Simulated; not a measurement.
# S: which structure wins at one pressure, part 2 of 4

Aim: bring S in several structures (fcc, bcc, hcp, beta tin, sc, A7) to one pressure and rank them by enthalpy. The pressure is set by scaling the first phase. Methods of the runs shown: LAPW. Companion runs by PAW are cited.

DFT PBE; a cell built from a prototype (fcc type), not taken from measurement. Earlier steps stand in the parts before.

### Step 4. Hcp relaxed under pressure, LAPW

Contents of input.yaml:

```yaml
crystal:
  lattice:
    - [2.7749530715, 0.0, 0.0]
    - [-1.3874765358, 2.4031798542, 0.0]
    - [0.0, 0.0, 3.4153049317]
  atoms:
    - { symbol: S, position: [0.3333333333, 0.6666666667, 0.25] }
    - { symbol: S, position: [0.6666666667, 0.3333333333, 0.75] }
kpoints:
  mp_grid: { grid: [17, 17, 9] }
scf:
  occupations: { method: fermi_dirac, width: 0.08 }
hamiltonian:
  xc: pbe
  pseudopotentials: { kind: all_electron, lapw: { basis_error: 0.0005 } }
output:
  forces: true
  stress: true
  eigenvalues: true
relax:
  f_tol: 0.005
  max_steps: 12
  cell: { p_target: 58.0, stress_tol: 0.03 }
```

Started as:

```
$ dft run input.yaml --threads 1 --pin off --max-ram 3584MiB --backend cpu --events-out ev --progress --plain --runs-dir out
```

The program printed:

```text
The last accepted step is kept in <dir> (removed where the run ends without a failure and the disk answers)
LAPW: plane waves up to 8.087 Å⁻¹, error target 5.0e-4 eV per atom; small_component_spin mean_spin; S in spheres of 1.136 Å, 14 of its electrons in bands, Dirac shells []
Engine: dft
Pseudopotentials: kind: all_electron
Pseudopotential: S, LAPW, valence charge 14, Koelling and Harmon's equation, gaussian nucleus
Functional definition: PBE
  parameter kappa = 0.804
  parameter beta = 0.06672455060314922
  exchange = pbe_x(kappa = kappa, mu = beta*pi^2/3)
  correlation = pbe_c(beta = beta)
Crystal: 2 atoms, lattice volume = 22.776 Å³
Basis set: ecut = 249.1478355530432 eV, 225 PW (Γ), exchange–correlation at level 2
Bands: 18, of which v1, the nominal top of the filled ones, is band 14 counted from 1 (13 counted from 0)
Symmetry: 24 space group operations
Space group: P63/mmc (ITA 194), of the structure as read, at distance tolerance 2.8e-5 Å
k-points: 165 of 2601
Non-local potential: S, projectors of the file, none
Initial density: superposition of atomic densities (chi_scale 0.1, normalization cell)
Initial wavefunctions: plane waves of lowest kinetic energy (no species holds an atomic orbital)
Functional: x = pbe(κ = 0.804, μ = 0.2195149727645171), c = pbe(β = 0.06672455060314922)
iter 1 solved again at ethr=1.54e-4 eV; its pass at ethr=1.00e-1 eV (dr2=4.32e-2 eV) is discarded
SCF iter   1: F=—  HF=-21722.168164 eV  |F-HF|=—  |Δ(HF+E_count)|=         —  Δρ=1.87e-2  dr2=4.34e-2  ethr=1.54e-4  ⟨swp⟩=3.0  Hψ=21203  notcnv=0
preconditioner: auto → none  [metal: Δε(μ)=0.035 eV  Ē_g=13.495 eV  σ=0.080 eV  W_gap=0.11  n_scr=8 (ndim 8)  ℏωp=27.0 eV  f_vac=0.000  D(μ)=0.70/eV (n_scr^D=2)  sad-step TF]
SCF iter   2: F=—  HF=-21722.171029 eV  |F-HF|=—  |Δ(HF+E_count)|=   2.86e-3  Δρ=1.22e-2  dr2=2.09e-2  ethr=1.54e-4  ⟨swp⟩=2.0  Hψ=8623  notcnv=0
iter 3 solved again at ethr=1.69e-7 eV; its pass at ethr=7.47e-5 eV (dr2=4.74e-5 eV) is discarded
SCF iter   3: F=—  HF=-21722.172845 eV  |F-HF|=—  |Δ(HF+E_count)|=   1.82e-3  Δρ=6.46e-4  dr2=4.74e-5  ethr=1.69e-7  ⟨swp⟩=2.8  Hψ=15045  notcnv=0
SCF iter   4: F=—  HF=-21722.172973 eV  |F-HF|=—  |Δ(HF+E_count)|=         —  Δρ=1.96e-4  dr2=6.15e-6  ethr=1.69e-7  ⟨swp⟩=3.0  Hψ=9396  notcnv=0
the basis was enlarged: its passes take 111.0 KiB over the memory plan, 1 of 1 planned eigensolver slots
SCF iter   5: F=-21722.172980 eV  HF=-21722.172980 eV  |F-HF|=2.50e-9  |Δ(HF+E_count)|=   7.29e-6  Δρ=1.50e-5  dr2=2.90e-8  ethr=2.20e-8  ⟨swp⟩=3.0  Hψ=9095  notcnv=0
SCF 1 converged in 5 iterations: F = -21722.172980 eV  dr2 = 2.90e-8
relax step   1: F+E_penalty+E_count = -21722.17298042 eV  Δ(F+E_penalty+E_count) = +0.000e0 eV  max|allowed force component| = 4.395e-17 eV/Å  Δτ_max = 0.0000 Å  P = +58.156 GPa  Ω = 22.776 Å³  (5 SCF iters, accepted)
Crystal: 2 atoms, lattice volume = 22.787 Å³
Basis set: ecut = 249.06341514383695 eV, 225 PW (Γ), exchange–correlation at level 2
Initial density: handed on by an earlier stage of this run
Initial wavefunctions: those handed on with the density
iter 1 solved again at ethr=5.66e-10 eV; its pass at ethr=1.00e-1 eV (dr2=1.58e-7 eV) is discarded
SCF iter   1: F=—  HF=-21722.177178 eV  |F-HF|=—  |Δ(HF+E_count)|=         —  Δρ=1.94e-5  dr2=3.43e-8  ethr=5.66e-10  ⟨swp⟩=5.2  Hψ=17899  notcnv=0
preconditioner: auto → none  [metal: Δε(μ)=0.028 eV  Ē_g=13.495 eV  σ=0.080 eV  W_gap=0.09  n_scr=8 (ndim 8)  ℏωp=26.9 eV  f_vac=0.000  D(μ)=0.70/eV (n_scr^D=2)]
SCF iter   2: F=-21722.177179 eV  HF=-21722.177179 eV  |F-HF|=2.17e-9  |Δ(HF+E_count)|=   1.54e-6  Δρ=9.86e-6  dr2=9.60e-9  ethr=1.22e-10  ⟨swp⟩=2.0  Hψ=8622  notcnv=0
SCF 2 converged in 2 iterations: F = -21722.177179 eV  dr2 = 9.60e-9
relax step   2: F+E_penalty+E_count = -21722.17717925 eV  Δ(F+E_penalty+E_count) = -4.199e-3 eV  max|allowed force component| = 4.395e-17 eV/Å  Δτ_max = 0.0000 Å  P = +58.029 GPa  Ω = 22.787 Å³  (2 SCF iters, accepted)
Crystal: 2 atoms, lattice volume = 22.789 Å³
Basis set: ecut = 249.04742146084968 eV, 225 PW (Γ), exchange–correlation at level 2
iter 1 solved again at ethr=2.60e-11 eV; its pass at ethr=1.00e-1 eV (dr2=7.27e-9 eV) is discarded
SCF iter   1: F=—  HF=-21722.177973 eV  |F-HF|=—  |Δ(HF+E_count)|=         —  Δρ=9.38e-6  dr2=7.55e-9  ethr=2.60e-11  ⟨swp⟩=4.8  Hψ=15615  notcnv=0
preconditioner: auto → none  [metal: Δε(μ)=0.028 eV  Ē_g=13.494 eV  σ=0.080 eV  W_gap=0.09  n_scr=8 (ndim 8)  ℏωp=26.9 eV  f_vac=0.000  D(μ)=0.70/eV (n_scr^D=2)]
SCF iter   2: F=-21722.177974 eV  HF=-21722.177974 eV  |F-HF|=2.21e-9  |Δ(HF+E_count)|=   1.55e-6  Δρ=4.58e-6  dr2=1.88e-9  ethr=2.60e-11  ⟨swp⟩=2.0  Hψ=8623  notcnv=0
SCF 3 converged in 2 iterations: F = -21722.177974 eV  dr2 = 1.88e-9
relax step   3: F+E_penalty+E_count = -21722.17797412 eV  Δ(F+E_penalty+E_count) = -7.949e-4 eV  max|allowed force component| = 1.850e-17 eV/Å  Δτ_max = 0.0000 Å  P = +58.002 GPa  Ω = 22.789 Å³  (2 SCF iters, accepted)
iter 1 solved again at ethr=6.29e-11 eV; its pass at ethr=1.00e-1 eV (dr2=1.76e-8 eV) is discarded
SCF iter   1: F=—  HF=-21722.177973 eV  |F-HF|=—  |Δ(HF+E_count)|=         —  Δρ=4.58e-6  dr2=1.88e-9  ethr=6.29e-11  ⟨swp⟩=7.6  Hψ=21261  notcnv=0  reapply=54
SCF iter   2: F=-21722.177975 eV  HF=-21722.177975 eV  |F-HF|=1.54e-9  |Δ(HF+E_count)|=   1.55e-6  Δρ=2.29e-6  dr2=4.92e-10  ethr=6.71e-12  ⟨swp⟩=2.9  Hψ=9011  notcnv=0
SCF 4 converged in 2 iterations: F = -21722.177975 eV  dr2 = 4.92e-10
relax step   4: F+E_penalty+E_count = -21722.17797458 eV  Δ(F+E_penalty+E_count) = -4.667e-7 eV  max|allowed force component| = 4.395e-17 eV/Å  Δτ_max = 0.0000 Å  P = +58.002 GPa  Ω = 22.789 Å³  stress off target by 4.80e-3 GPa  SCF on the basis re-selected at this cell (its energy is not comparable with the rows above)  (2 SCF iters)
basis re-selected at this cell: Δ(F+E_penalty+E_count) = -4.667e-7 eV, ΔP = -0.000 GPa vs the last step (what re-selecting the basis moved, after the strain that the cell walked since its last selection, with what the two solves' SCF thresholds leave and, on support functions, any second-order correction that the steps lacked; it is no measure of the basis error at this ecutwfc). This SCF's stress stands 4.80e-3 GPa from its target on what of the cell is left free (relax.cell.stress_tol is 3.00e-2 GPa) and its largest allowed force component is 4.39e-17 eV/Å (relax.f_tol is 5.00e-3 eV/Å): within both
SCF converged after 2 iterations
Free energy (F): -21722.177975 eV
Harris-Foulkes:  -21722.177975 eV  (|F-HF|=1.54e-9)
Internal energy: -21722.162631 eV  (E = F + TS)
E sigma→0 (E₀):  -21722.170303 eV
Entropy (-TS):   -0.015344 eV (-7.672 meV/atom)
Fermi energy:    16.970093 eV
--- Per-component energies (eV) ---
  E_band       = -2282.920141
  E_kinetic    = 21840.132426
  E_xc         = -1400.726791
  E_electrostatic = -42161.568266  (all electrons and nuclei)
  E_smearing   = -0.015344  (= −TS)
  E_closure    = 0.000000  (closes the sum)
  E_atoms      = -21717.164882  (free atoms, spherical and without spin; not in F)
  Σ components = -21722.177975   (vs F -21722.177975, Δ=0.00e0)
  Basis errors (estimates in eV, not in F): energy 3.4e-4 per atom: plane waves 3.2e-4 (1.7e-4 summed), levels above the bands 1.1e-42, relativity 5.0e-8, radial functions 1.8e-5, core shells 1.4e-11; eigenvalues (radial functions only) 1.0e-6; not estimated: angular momenta, meshes, grids; target (lapw.basis_error) 5.0e-4; muffin-tin radii S 1.136 Å
--- Forces (eV/Å), atoms counted from 1 ---
  atom   1  S     -0.00000000    -0.00000000     0.00000000
  atom   2  S      0.00000000     0.00000000     0.00000000
  max |Σ_I F_I| component: 4.63e-18 eV/Å
--- Stress (GPa, compression-positive) ---
       57.999997       0.000000       0.000000
        0.000000      57.999997       0.000000
        0.000000       0.000000      58.004799
  P = ⅓ Tr σ = 58.0016 GPa (580.016 kbar)
--- Band table (eV; the first three rows and the last of 165) ---
  k-point 0: bands = ["-190.5192", "-190.5185", "-135.3609", "-135.3577", "-135.2864", "-135.2864", "-135.2852", "-135.2852", "-4.2715", "7.1139", "7.3223", "15.5320", "15.5320", "19.2602", "19.2602", "21.6580", "24.0708", "28.0125"]
  k-point 1: bands = ["-190.5192", "-190.5185", "-135.3608", "-135.3577", "-135.2864", "-135.2864", "-135.2853", "-135.2853", "-4.1244", "4.8928", "9.7316", "15.6471", "15.6471", "19.2357", "19.2357", "21.8472", "23.7309", "26.5352"]
  k-point 2: bands = ["-190.5191", "-190.5186", "-135.3605", "-135.3580", "-135.2863", "-135.2863", "-135.2854", "-135.2854", "-3.6839", "2.7977", "12.3641", "15.9867", "15.9867", "19.0930", "19.0930", "22.4299", "22.7964", "25.2549"]
  k-point 164: bands = ["-190.5188", "-190.5188", "-135.3593", "-135.3593", "-135.2861", "-135.2860", "-135.2859", "-135.2858", "3.4902", "3.7864", "7.0113", "7.3117", "9.4570", "10.7200", "22.2924", "22.5493", "29.0184", "29.7531"]
--- Relaxed structure (3 steps of the walk, 3 accepted, 1 SCFs on fresh bases) ---
  F+E_penalty+E_count = -21722.17797458 eV   max|allowed force component| = 4.395e-17 eV/Å   (the final SCF, on the basis selected at the relaxed cell)
  cell:  # Å, volume = 22.7895 Å³
    - [2.775729879346128, 2.8875600021891216e-11, 0.0]
    - [-1.3878649396980711, 2.403852589542824, 0.0]
    - [0.0, 0.0, 3.415458195093989]
  atoms:
    - { symbol: S, position: [0.33333333333333337, 0.6666666666666666, 0.25] }
    - { symbol: S, position: [0.6666666666666669, 0.33333333333333337, 0.7500000000000001] }
```

Wall time 28 s (1 thread of AMD EPYC 7R43 (Zen 3), shared host); peak memory 0.42 GiB.

Step by step:

```
step  energy from step 1 (eV/cell)  largest force component (eV/Å)  pressure (GPa)  volume (Å³)
   1                        0.0000                          0.0000           58.16        22.78
   2                       -0.0042                          0.0000           58.03        22.79
   3                       -0.0050                          0.0000           58.00        22.79
   4                       -0.0050                          0.0000           58.00        22.79
```

Step 1 is the start. Step 4 repeats the geometry before on a plane-wave basis chosen anew for that cell, so the energy can jump there without any move; the table keeps such jumps.

| input's cell | before | after | change |
| --- | --- | --- | --- |
| a (Å) | 2.775 | 2.776 | +0.0 % |
| b (Å) | 2.775 | 2.776 | +0.0 % |
| c (Å) | 3.415 | 3.415 | +0.0 % |
| volume (Å³/atom) | 11.39 | 11.39 | +0.1 % |

This run gives: pressure 58.00 GPa; no gap.

### Step 5. Beta tin relaxed under pressure, LAPW

Contents of input.yaml:

```yaml
crystal:
  lattice:
    - [-2.2669196476, 2.2669196476, 1.1439375784]
    - [2.2669196476, -2.2669196476, 1.1439375784]
    - [2.2669196476, 2.2669196476, -1.1439375784]
  atoms:
    - { symbol: S, position: [-0.375, -0.125, -0.25] }
    - { symbol: S, position: [0.375, 0.125, 0.25] }
kpoints:
  mp_grid: { grid: [18, 18, 18] }
scf:
  occupations: { method: fermi_dirac, width: 0.08 }
hamiltonian:
  xc: pbe
  pseudopotentials: { kind: all_electron, lapw: { basis_error: 0.0005 } }
output:
  forces: true
  stress: true
  eigenvalues: true
relax:
  f_tol: 0.005
  max_steps: 12
  cell: { p_target: 58.0, stress_tol: 0.03 }
```

Started as:

```
$ dft run input.yaml --threads 1 --pin off --max-ram 3584MiB --backend cpu --events-out ev --progress --plain --runs-dir out
```

The program printed:

```text
[... 1 set-up line as earlier in the session ...]
LAPW: plane waves up to 8.289 Å⁻¹, error target 5.0e-4 eV per atom; small_component_spin mean_spin; S in spheres of 1.110 Å, 14 of its electrons in bands, Dirac shells []
[... 8 set-up lines as earlier in the session ...]
Crystal: 2 atoms, lattice volume = 23.514 Å³
Basis set: ecut = 261.7474974049647 eV, 235 PW (Γ), FFT grids on a1+a2, a2, a3, exchange–correlation at level 2
Bands: 18, of which v1, the nominal top of the filled ones, is band 14 counted from 1 (13 counted from 0)
Symmetry: 16 space group operations
Space group: I41/amd (ITA 141), of the structure as read, at distance tolerance 2.9e-5 Å
k-points: 480 of 5832
[... 4 set-up lines as earlier in the session ...]
iter 1 solved again at ethr=3.19e-4 eV; its pass at ethr=1.00e-1 eV (dr2=8.92e-2 eV) is discarded
SCF iter   1: F=—  HF=-21722.016783 eV  |F-HF|=—  |Δ(HF+E_count)|=         —  Δρ=2.33e-2  dr2=8.97e-2  ethr=3.19e-4  ⟨swp⟩=2.8  Hψ=60669  notcnv=0
preconditioner: auto → none  [metal: Δε(μ)=0.005 eV  Ē_g=13.489 eV  σ=0.080 eV  W_gap=0.02  n_scr=8 (ndim 8)  ℏωp=26.5 eV  f_vac=0.000  D(μ)=1.02/eV (n_scr^D=8)  sad-step TF]
SCF iter   2: F=—  HF=-21722.009993 eV  |F-HF|=—  |Δ(HF+E_count)|=   6.79e-3  Δρ=1.55e-2  dr2=4.25e-2  ethr=3.19e-4  ⟨swp⟩=2.0  Hψ=24787  notcnv=0  defer=1
iter 3 solved again at ethr=3.16e-7 eV; its pass at ethr=1.52e-4 eV (dr2=8.85e-5 eV) is discarded
SCF iter   3: F=—  HF=-21722.005478 eV  |F-HF|=—  |Δ(HF+E_count)|=   4.51e-3  Δρ=8.12e-4  dr2=8.81e-5  ethr=3.16e-7  ⟨swp⟩=2.6  Hψ=43342  notcnv=0
SCF iter   4: F=—  HF=-21722.005672 eV  |F-HF|=—  |Δ(HF+E_count)|=   1.95e-4  Δρ=2.15e-4  dr2=1.08e-5  ethr=3.15e-7  ⟨swp⟩=3.0  Hψ=27362  notcnv=0
SCF iter   5: F=-21722.005656 eV  HF=-21722.005656 eV  |F-HF|=5.85e-8  |Δ(HF+E_count)|=   1.68e-5  Δρ=2.18e-5  dr2=6.36e-8  ethr=3.87e-8  ⟨swp⟩=2.1  Hψ=24935  notcnv=0
SCF 1 converged in 5 iterations: F = -21722.005656 eV  dr2 = 6.36e-8
relax step   1: F+E_penalty+E_count = -21722.00565571 eV  Δ(F+E_penalty+E_count) = +0.000e0 eV  max|allowed force component| = 6.939e-18 eV/Å  Δτ_max = 0.0000 Å  P = +58.140 GPa  Ω = 23.514 Å³  (5 SCF iters, accepted)
Crystal: 2 atoms, lattice volume = 23.524 Å³
Basis set: ecut = 261.6754809320387 eV, 235 PW (Γ), FFT grids on a1+a2, a2, a3, exchange–correlation at level 2
[... 2 set-up lines as earlier in the session ...]
iter 1 solved again at ethr=1.29e-10 eV; its pass at ethr=1.00e-1 eV (dr2=3.61e-8 eV) is discarded
SCF iter   1: F=—  HF=-21722.009176 eV  |F-HF|=—  |Δ(HF+E_count)|=         —  Δρ=1.75e-5  dr2=3.42e-8  ethr=1.29e-10  ⟨swp⟩=5.2  Hψ=47228  notcnv=0
preconditioner: auto → none  [metal: Δε(μ)=0.006 eV  Ē_g=13.481 eV  σ=0.080 eV  W_gap=0.02  n_scr=8 (ndim 8)  ℏωp=26.5 eV  f_vac=0.000  D(μ)=1.02/eV (n_scr^D=8)]
SCF iter   2: F=-21722.009176 eV  HF=-21722.009176 eV  |F-HF|=1.53e-8  |Δ(HF+E_count)|=   9.08e-8  Δρ=9.22e-6  dr2=9.68e-9  ethr=1.22e-10  ⟨swp⟩=2.5  Hψ=25107  notcnv=0
SCF 2 converged in 2 iterations: F = -21722.009176 eV  dr2 = 9.68e-9
relax step   2: F+E_penalty+E_count = -21722.00917561 eV  Δ(F+E_penalty+E_count) = -3.520e-3 eV  max|allowed force component| = 4.337e-19 eV/Å  Δτ_max = 0.0000 Å  P = +58.044 GPa  Ω = 23.524 Å³  (2 SCF iters, accepted)
Crystal: 2 atoms, lattice volume = 23.529 Å³
Basis set: ecut = 261.64197553011064 eV, 235 PW (Γ), FFT grids on a1+a2, a2, a3, exchange–correlation at level 2
iter 1 solved again at ethr=2.44e-11 eV; its pass at ethr=1.00e-1 eV (dr2=6.84e-9 eV) is discarded
SCF iter   1: F=—  HF=-21722.010812 eV  |F-HF|=—  |Δ(HF+E_count)|=         —  Δρ=8.10e-6  dr2=5.70e-9  ethr=2.44e-11  ⟨swp⟩=5.2  Hψ=47145  notcnv=0
preconditioner: auto → none  [metal: Δε(μ)=0.005 eV  Ē_g=13.480 eV  σ=0.080 eV  W_gap=0.01  n_scr=8 (ndim 8)  ℏωp=26.5 eV  f_vac=0.000  D(μ)=1.02/eV (n_scr^D=8)]
SCF iter   2: F=-21722.010812 eV  HF=-21722.010812 eV  |F-HF|=3.85e-9  |Δ(HF+E_count)|=   6.33e-8  Δρ=4.29e-6  dr2=1.68e-9  ethr=2.04e-11  ⟨swp⟩=2.8  Hψ=25472  notcnv=0
SCF 3 converged in 2 iterations: F = -21722.010812 eV  dr2 = 1.68e-9
relax step   3: F+E_penalty+E_count = -21722.01081209 eV  Δ(F+E_penalty+E_count) = -1.636e-3 eV  max|allowed force component| = 2.168e-19 eV/Å  Δτ_max = 0.0000 Å  P = +58.000 GPa  Ω = 23.529 Å³  (2 SCF iters, accepted)
iter 1 solved again at ethr=2.31e-11 eV; its pass at ethr=1.00e-1 eV (dr2=6.47e-9 eV) is discarded
SCF iter   1: F=—  HF=-21722.010812 eV  |F-HF|=—  |Δ(HF+E_count)|=         —  Δρ=4.30e-6  dr2=1.69e-9  ethr=2.31e-11  ⟨swp⟩=7.0  Hψ=58761  notcnv=0  reapply=124
SCF iter   2: F=-21722.010812 eV  HF=-21722.010812 eV  |F-HF|=1.24e-9  |Δ(HF+E_count)|=   5.74e-8  Δρ=2.28e-6  dr2=4.95e-10  ethr=6.02e-12  ⟨swp⟩=2.9  Hψ=25583  notcnv=0
SCF 4 converged in 2 iterations: F = -21722.010812 eV  dr2 = 4.95e-10
relax step   4: F+E_penalty+E_count = -21722.01081203 eV  Δ(F+E_penalty+E_count) = +5.231e-8 eV  max|allowed force component| = 0.000e0 eV/Å  Δτ_max = 0.0000 Å  P = +58.000 GPa  Ω = 23.529 Å³  stress off target by 1.40e-3 GPa  SCF on the basis re-selected at this cell (its energy is not comparable with the rows above)  (2 SCF iters)
basis re-selected at this cell: Δ(F+E_penalty+E_count) = +5.231e-8 eV, ΔP = -0.000 GPa vs the last step (what re-selecting the basis moved, after the strain that the cell walked since its last selection, with what the two solves' SCF thresholds leave and, on support functions, any second-order correction that the steps lacked; it is no measure of the basis error at this ecutwfc). This SCF's stress stands 1.40e-3 GPa from its target on what of the cell is left free (relax.cell.stress_tol is 3.00e-2 GPa) and its largest allowed force component is 0.00e0 eV/Å (relax.f_tol is 5.00e-3 eV/Å): within both
SCF converged after 2 iterations
Free energy (F): -21722.010812 eV
Harris-Foulkes:  -21722.010812 eV  (|F-HF|=1.24e-9)
Internal energy: -21721.989128 eV  (E = F + TS)
E sigma→0 (E₀):  -21721.999970 eV
Entropy (-TS):   -0.021684 eV (-10.842 meV/atom)
Fermi energy:    16.709071 eV
--- Per-component energies (eV) ---
  E_band       = -2298.808462
  E_kinetic    = 21840.830418
  E_xc         = -1400.515560
  E_electrostatic = -42162.303986  (all electrons and nuclei)
  E_smearing   = -0.021684  (= −TS)
  E_closure    = 0.000000  (closes the sum)
  E_atoms      = -21717.164882  (free atoms, spherical and without spin; not in F)
  Σ components = -21722.010812   (vs F -21722.010812, Δ=0.00e0)
  Basis errors (estimates in eV, not in F): energy 3.0e-4 per atom: plane waves 3.0e-4 (1.6e-4 summed), levels above the bands 3.4e-36, relativity 8.0e-9, radial functions 8.0e-6, core shells 2.6e-13; eigenvalues (radial functions only) 1.1e-6; not estimated: angular momenta, meshes, grids; target (lapw.basis_error) 5.0e-4; muffin-tin radii S 1.110 Å
--- Forces (eV/Å), atoms counted from 1 ---
  atom   1  S     -0.00000000     0.00000000     0.00000000
  atom   2  S     -0.00000000     0.00000000     0.00000000
  max |Σ_I F_I| component: 8.67e-19 eV/Å
--- Stress (GPa, compression-positive) ---
       57.999438       0.000000       0.000000
        0.000000      57.999438       0.000000
        0.000000       0.000000      58.001398
  P = ⅓ Tr σ = 58.0001 GPa (580.001 kbar)
--- Band table (eV; the first three rows and the last of 480) ---
  k-point 0: bands = ["-191.0890", "-191.0885", "-135.8862", "-135.8861", "-135.8794", "-135.8794", "-135.8774", "-135.8774", "-4.6129", "4.9424", "8.4417", "8.4417", "16.5343", "19.0193", "19.0193", "21.1919", "21.8442", "23.8326"]
  k-point 1: bands = ["-191.0890", "-191.0885", "-135.8862", "-135.8861", "-135.8794", "-135.8793", "-135.8774", "-135.8774", "-4.5734", "4.7061", "8.4804", "8.6084", "16.7140", "18.5955", "18.8430", "21.4325", "21.8318", "24.0424"]
  k-point 2: bands = ["-191.0890", "-191.0885", "-135.8862", "-135.8861", "-135.8793", "-135.8793", "-135.8775", "-135.8775", "-4.4551", "4.1122", "8.5965", "9.0062", "17.2394", "17.7214", "18.3664", "21.7418", "21.7968", "24.6901"]
  k-point 479: bands = ["-191.0888", "-191.0888", "-135.8862", "-135.8862", "-135.8795", "-135.8795", "-135.8772", "-135.8772", "0.0112", "0.0112", "4.8316", "4.8316", "20.2707", "20.2707", "21.7145", "21.7145", "27.0880", "27.0880"]
--- Relaxed structure (3 steps of the walk, 3 accepted, 1 SCFs on fresh bases) ---
  F+E_penalty+E_count = -21722.01081203 eV   max|allowed force component| = 0.000e0 eV/Å   (the final SCF, on the basis selected at the relaxed cell)
  cell:  # Å, volume = 23.5287 Å³
    - [-2.267413999618831, 2.267413999618831, 1.1441306236989683]
    - [2.267413999618831, -2.267413999618831, 1.1441306236989683]
    - [2.267413999618831, 2.267413999618831, -1.1441306236989683]
  atoms:
    - { symbol: S, position: [-0.37499999999999994, -0.12499999999999999, -0.24999999999999997] }
    - { symbol: S, position: [0.37499999999999994, 0.12499999999999999, 0.24999999999999997] }
```

Wall time 85 s (1 thread of AMD EPYC 7R43 (Zen 3), shared host); peak memory 0.74 GiB.

The steps of the relaxation:

```
step  energy from step 1 (eV/cell)  largest force component (eV/Å)  pressure (GPa)  volume (Å³)
   1                        0.0000                          0.0000           58.14        23.51
   2                       -0.0035                          0.0000           58.04        23.52
   3                       -0.0052                          0.0000           58.00        23.53
   4                       -0.0052                          0.0000           58.00        23.53
```

Step 1 is the start. Step 4 repeats the geometry before on a plane-wave basis chosen anew for that cell, so the energy can jump there without any move; the table keeps such jumps.

| input's cell | before | after | change |
| --- | --- | --- | --- |
| a (Å) | 3.404 | 3.405 | +0.0 % |
| b (Å) | 3.404 | 3.405 | +0.0 % |
| c (Å) | 3.404 | 3.405 | +0.0 % |
| volume (Å³/atom) | 11.76 | 11.76 | +0.1 % |

Read from it: pressure 58.00 GPa; no gap.

(Part 2 of 4 ends here.)
